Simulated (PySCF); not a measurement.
**VSCl2F (SMILES [F][V](=[S])([Cl])[Cl]): MP2/cc-pVDZ (max memory mb 1860)**

Wanted: a single-point energy of VSCl2F. Input form: a Python script.

The calculation is run with PySCF 2.14.0.

## Step 1: The system as given

VSCl2F has 5 atoms, charge 0, and is taken as a singlet. SMILES: `[F][V](=[S])([Cl])[Cl]`. The coordinates come from a PBE0-D4/def2-TZVP relaxation.

Bond lengths: F1–V2 1.709 Å, V2–S3 1.978 Å, V2–Cl4 2.124 Å, V2–Cl5 2.124 Å. Angles: F1–V2–S3 109.0°, F1–V2–Cl4 110.5°, F1–V2–Cl5 110.5°, S3–V2–Cl4 108.3°, S3–V2–Cl5 108.3°, Cl4–V2–Cl5 110.1°.

## Step 2: A single-point energy at MP2/cc-pVDZ (max memory mb 1860)

File run.py:

```python
# [F][V](=[S])([Cl])[Cl]
from pyscf import gto, scf, mp

system = gto.M(
    atom='''
F       -0.221200      -0.215000       1.758500
V        0.007200      -0.030700       0.075300
S        1.550300      -1.132300      -0.488800
Cl      -1.710000      -0.692500      -0.985200
Cl       0.423400       1.996900      -0.401300
''',
    verbose=3,
    basis='cc-pvdz',
    charge=0,
    max_memory=1860,
)

calc0 = scf.RHF(system)
calc0.conv_tol = 1e-10
calc0.kernel()
if not calc0.converged:
    calc0 = calc0.newton().run(calc0.mo_coeff, calc0.mo_occ)

pt = mp.MP2(calc0, frozen=4).run()
e_tot = pt.e_tot
print('Final energy', e_tot)
```

The run is started by

```console
$ OMP_NUM_THREADS=1 python run.py
```

What it wrote:

```text
converged SCF energy = -2358.91037898679
E(RMP2) = -2360.11479627303  E_corr = -1.20441728623866
E(SCS-RMP2) = -2360.02711406007  E_corr = -1.11673507327286
Final energy -2360.1147962730315
```

Run time: 8.4 s. Hardware: 1 thread of Intel Xeon Platinum 8488C (Sapphire Rapids), shared host; peak memory 0.43 GiB.

## Step 3: Summary of results

Level: MP2/cc-pVDZ (max memory mb 1860), 4 core orbitals frozen.

| quantity | value |
| --- | --- |
| total energy | -2360.11480 Eh |
| dipole moment (Hartree–Fock density) | 1.29 D |
| HOMO energy (Hartree–Fock orbitals) | -11.54 eV |
| LUMO energy (Hartree–Fock orbitals) | -0.94 eV |
| HOMO–LUMO gap (Hartree–Fock orbitals) | 10.59 eV |
| correlation energy (4 core orbitals frozen) | -1204.4 mEh |

**Reading.** Mulliken charges of the mean-field density run from -0.38 on F1 to +0.61 on V2; they depend strongly on the basis.
